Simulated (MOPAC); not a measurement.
**C8H20Pb (tetraethyllead): PM7 (COSMO ε = 40, solvent radius 2 angstrom, surface segments 162)**

What is the energy difference between two shapes of C8H20Pb (tetraethyllead) at PM7 (COSMO ε = 40, solvent radius 2 angstrom, surface segments 162)? 

The results are computed with MOPAC 23.2.5.

5 further runs of the same task are left out: 5 set aside as unsound or not needed.

## (1) The structure to begin with

C8H20Pb has 29 atoms, charge 0, and is taken as a singlet. SMILES: `C[CH2][Pb]([CH2]C)([CH2]C)[CH2]C`. The shape comes from GFN2-xTB, which is rough for such elements, and wasn't checked as a minimum. This is one conformer, not always the lowest.

Some bond lengths: C1–C2 1.517 Å, C2–Pb3 2.339 Å, Pb3–C4 2.339 Å, C4–C5 1.517 Å, Pb3–C6 2.340 Å, C6–C7 1.517 Å, Pb3–C8 2.341 Å, C8–C9 1.517 Å, C1–H10 1.088 Å, C1–H11 1.092 Å, C1–H12 1.088 Å, C2–H13 1.087 Å, C2–H14 1.087 Å, C4–H15 1.087 Å, C4–H16 1.087 Å, C5–H17 1.088 Å. Some angles: C1–C2–Pb3 112.7°, C2–Pb3–C4 109.4°, C2–Pb3–C6 109.5°, C2–Pb3–C8 110.3°, C4–Pb3–C6 108.9°, C4–Pb3–C8 108.9°, C6–Pb3–C8 109.8°, Pb3–C4–C5 112.9°, Pb3–C6–C7 113.0°, Pb3–C8–C9 112.9°.

## (2) The energy at PM7 (COSMO ε = 40, solvent radius 2 angstrom, surface segments 162)

job.mop reads:

```
PM7 RSOLV=2.0 EPS=40 BONDS 1SCF PL NSPA=162 AUX(PRECISION=9) THREADS=1
tetraethyllead, PM7

C     0.000000  0    0.000000  0    0.000000  0   0   0   0
C     1.517061  1    0.000000  0    0.000000  0   1   0   0
Pb    2.338851  1  112.715560  1    0.000000  0   2   1   0
C     2.339190  1  109.418620  1   75.048120  1   3   2   1
C     1.517290  1  112.883390  1  170.943210  1   4   3   2
C     2.339992  1  109.536360  1  -44.251550  1   3   2   1
C     1.517278  1  113.031570  1   85.522980  1   6   3   2
C     2.341066  1  110.258340  1 -165.205440  1   3   2   1
C     1.516998  1  112.918270  1  -59.309840  1   8   3   2
H     1.087562  1  111.004600  1   60.404500  1   1   2   3
H     1.092354  1  107.881220  1 -121.184080  1   1  10   2
H     1.087761  1  108.448030  1 -116.609240  1   1  10  11
H     1.086570  1  110.421140  1  -59.722860  1   2   1  10
H     1.086555  1  108.344080  1  121.013860  1   2  13   1
H     1.086637  1  110.393790  1  120.139510  1   4   5   3
H     1.086546  1  108.200760  1 -120.913310  1   4  15   5
H     1.087551  1  111.041370  1  179.739530  1   5   4  16
H     1.092360  1  107.901460  1  121.245970  1   5  17   4
H     1.087701  1  108.275070  1  116.556870  1   5  17  18
H     1.086587  1  110.410110  1  120.208940  1   6   7   3
H     1.086622  1  108.193020  1 -120.885060  1   6  20   7
H     1.087502  1  111.104620  1   59.636020  1   7   6  20
H     1.087405  1  108.313850  1 -122.229490  1   7  22   6
H     1.092400  1  107.882970  1  116.582510  1   7  23  22
H     1.086660  1  110.384600  1  120.196060  1   8   9   3
H     1.086512  1  108.223690  1 -120.892690  1   8  25   9
H     1.087613  1  111.018910  1  -59.612940  1   9   8  26
H     1.087597  1  108.359930  1  122.241850  1   9  27   8
H     1.092384  1  107.898580  1 -116.605700  1   9  28  27
```

Started as:

```console
mopac job.mop
```

job.out:

```text
MOPAC v23.2.5
PM7 CALCULATION RESULTS
[...]
           Empirical Formula: C8 H20 Pb  =    29 atoms
      MOLECULAR POINT GROUP   :   C1
[...]
     SCF FIELD WAS ACHIEVED
[...]
          FINAL HEAT OF FORMATION =         42.69112 KCAL/MOL =     178.61966 KJ/MOL
          VAN DER WAALS AREA      =        269.82 SQUARE ANGSTROMS
          DIELECTRIC ENERGY       =         -0.03853 EV
          COSMO AREA              =        269.82 SQUARE ANGSTROMS
          COSMO VOLUME            =        316.86 CUBIC ANGSTROMS
          IONIZATION POTENTIAL    =          9.107347 EV
          HOMO LUMO ENERGIES (EV) =         -9.107  0.600
          NO. OF FILLED LEVELS    =         28
          MOLECULAR WEIGHT        =        323.4460         POINT GROUP:  C1
[...]
                             CARTESIAN COORDINATES
   1    C        0.000000000     0.000000000     0.000000000
   2    C        1.517061000     0.000000000     0.000000000
   3   Pb        2.420223668     2.157433938     0.000000000
   4    C        2.195493202     3.094614083     2.131431315
   5    C        2.946888470     4.404111729     2.282394928
   6    C        1.265314902     3.489216597    -1.538864273
   7    C        0.012529645     4.117509175    -0.957563951
   8    C        4.691973916     2.085180795    -0.560821103
   9    C        5.510123447     1.239135830     0.396321621
  10    H       -0.389828878     0.501427520    -0.882833501
  11    H       -0.382296932    -1.023272047     0.000796917
  12    H       -0.390031217     0.503122416     0.882024647
  13    H        1.896184663    -0.511100320    -0.880724744
[...]
              NET ATOMIC CHARGES AND DIPOLE CONTRIBUTIONS
  ATOM NO.   TYPE          CHARGE      No. of ELECS.   s-Pop       p-Pop
    1          C          -0.441957        4.4420     1.04743     3.39453
    2          C          -0.320544        4.3205     1.10685     3.21369
    3         Pb           0.242636        3.7574     1.46310     2.29427
    4          C          -0.318719        4.3187     1.10619     3.21253
    5          C          -0.441974        4.4420     1.04737     3.39461
    6          C          -0.320027        4.3200     1.10658     3.21344
    7          C          -0.441325        4.4413     1.04732     3.39401
    8          C          -0.320778        4.3208     1.10704     3.21374
    9          C          -0.441426        4.4414     1.04732     3.39410
   10          H           0.146250        0.8537     0.85375
   11          H           0.146483        0.8535     0.85352
   12          H           0.146380        0.8536     0.85362
[...]
 DIPOLE           X         Y         Z       TOTAL
 POINT-CHG.    -0.026     0.020     0.041     0.053
 HYBRID        -0.032     0.034     0.049     0.068
 SUM           -0.058     0.054     0.090     0.121
[...]
 * JOB ENDED NORMALLY *
[...]
```

It took 0.06 s on 1 thread of Arm Neoverse N1, shared host.

## (3) The distorted shape, same level

job.mop reads:

```
PM7 RSOLV=2.0 PL EPS=40 NSPA=162 1SCF BONDS CHARGE=0 AUX(PRECISION=6) T=10M THREADS=1
C8H20Pb charge 0

C     0.000000  0    0.000000  0    0.000000  0   0   0   0
C     1.643164  1    0.000000  0    0.000000  0   1   0   0
Pb    2.369628  1  107.616490  1    0.000000  0   2   1   0
C     2.435982  1  107.518340  1   73.703510  1   3   2   1
C     1.539220  1  109.933560  1  168.670530  1   4   3   2
C     2.323315  1  113.193250  1  -46.451060  1   3   2   1
C     1.531184  1  110.382420  1   82.726380  1   6   3   2
C     2.370935  1  111.367720  1 -156.515650  1   3   6   7
C     1.501138  1  117.103390  1  175.199930  1   8   3   6
H     1.066844  1  108.030710  1   67.405060  1   1   2   3
H     1.112778  1  107.245240  1 -108.186660  1   1  10   2
H     1.032292  1  115.430750  1 -133.450540  1   1  10  11
H     1.036743  1  116.432340  1 -175.540870  1   2   1  12
H     1.142581  1  111.626230  1  124.398520  1   2  13   1
H     1.045058  1  112.603330  1  119.248900  1   4   5   3
H     1.004154  1  112.924440  1 -122.591690  1   4  15   5
H     1.165898  1  114.442190  1 -178.971000  1   5   4  16
H     1.115153  1  100.392540  1  122.843810  1   5  17   4
H     1.093575  1  109.676810  1 -111.493340  1   5  18  17
H     1.120367  1  111.637190  1  112.975270  1   6   7   3
H     1.094214  1  109.853240  1 -133.009040  1   6  20   7
H     1.005869  1  115.340380  1 -172.663720  1   7   6  21
H     1.145829  1  106.431150  1 -126.399430  1   7  22   6
H     1.053660  1  112.142270  1 -108.117780  1   7  22  23
H     1.043543  1  109.168600  1  122.106520  1   8   9   3
H     1.058104  1  104.061200  1 -122.580280  1   8  25   9
H     1.165497  1  109.344420  1 -177.206820  1   9   8  25
H     1.212112  1  103.018490  1  118.139010  1   9  27   8
H     1.061501  1  101.975300  1  115.780510  1   9  27  28
```

Started as:

```console
mopac job.mop
```

job.out:

```text
MOPAC v23.2.5
PM7 CALCULATION RESULTS
[...]
           Empirical Formula: C8 H20 Pb  =    29 atoms
      MOLECULAR POINT GROUP   :   C1
[...]
     SCF FIELD WAS ACHIEVED
[...]
          FINAL HEAT OF FORMATION =         78.06472 KCAL/MOL =     326.62280 KJ/MOL
          VAN DER WAALS AREA      =        268.36 SQUARE ANGSTROMS
          DIELECTRIC ENERGY       =         -0.05366 EV
          COSMO AREA              =        268.36 SQUARE ANGSTROMS
          COSMO VOLUME            =        314.08 CUBIC ANGSTROMS
          IONIZATION POTENTIAL    =          8.759887 EV
          HOMO LUMO ENERGIES (EV) =         -8.760  0.228
          NO. OF FILLED LEVELS    =         28
          MOLECULAR WEIGHT        =        323.4460         POINT GROUP:  C1
[...]
                             CARTESIAN COORDINATES
   1    C        0.000000000     0.000000000     0.000000000
   2    C        1.643164000     0.000000000     0.000000000
   3   Pb        2.360318197     2.258500989     0.000000000
   4    C        1.960950955     3.154650903     2.229670254
   5    C        2.658665616     4.518410757     2.379841893
   6    C        1.234900570     3.575882110    -1.547816119
   7    C       -0.104504857     4.046297005    -0.974032738
   8    C        4.695617089     2.248995563    -0.409416051
   9    C        5.560818754     1.526389964     0.581887395
  10    H       -0.330216711     0.389766482    -0.936586960
  11    H       -0.213298331    -1.092138414    -0.003519173
  12    H       -0.283918290     0.542767244     0.830915698
  13    H        2.104660488    -0.445737277    -0.814355770
[...]
              NET ATOMIC CHARGES AND DIPOLE CONTRIBUTIONS
  ATOM NO.   TYPE          CHARGE      No. of ELECS.   s-Pop       p-Pop
    1          C          -0.429784        4.4298     1.06392     3.36586
    2          C          -0.322327        4.3223     1.13664     3.18568
    3         Pb           0.228497        3.7715     1.49970     2.27180
    4          C          -0.324230        4.3242     1.09655     3.22768
    5          C          -0.445022        4.4450     1.06150     3.38352
    6          C          -0.288680        4.2887     1.11441     3.17427
    7          C          -0.441349        4.4413     1.03717     3.40418
    8          C          -0.332825        4.3328     1.09060     3.24222
    9          C          -0.442856        4.4429     1.06166     3.38120
   10          H           0.141549        0.8585     0.85845
   11          H           0.149056        0.8509     0.85094
   12          H           0.142256        0.8577     0.85774
[...]
 DIPOLE           X         Y         Z       TOTAL
 POINT-CHG.    -0.119     0.210    -0.313     0.395
 HYBRID         0.144     0.030     0.015     0.148
 SUM            0.026     0.240    -0.298     0.384
[...]
 * JOB ENDED NORMALLY *
[...]
```

Run time: 0.06 s. Hardware: 1 thread of Arm Neoverse N1, shared host.

## (4) What came out

Level: PM7 (COSMO ε = 40, solvent radius 2 angstrom, surface segments 162).

| quantity | value |
| --- | --- |
| first shape: dipole moment | 0.12 D |
| first shape: HOMO energy | -9.11 eV |
| first shape: LUMO energy | 0.60 eV |
| first shape: HOMO–LUMO gap | 9.71 eV |
| first shape: heat of formation | 42.7 kcal/mol |
| distorted shape: dipole moment | 0.38 D |
| distorted shape: HOMO energy | -8.76 eV |
| distorted shape: LUMO energy | 0.23 eV |
| distorted shape: HOMO–LUMO gap | 8.99 eV |
| distorted shape: heat of formation | 78.1 kcal/mol |
| energy change with the atoms displaced | 1.534 eV |

In words: With the atoms displaced the energy rises by 1.53 eV (35 kcal/mol). The first shape isn't relaxed at this level, so the change isn't measured from a minimum.
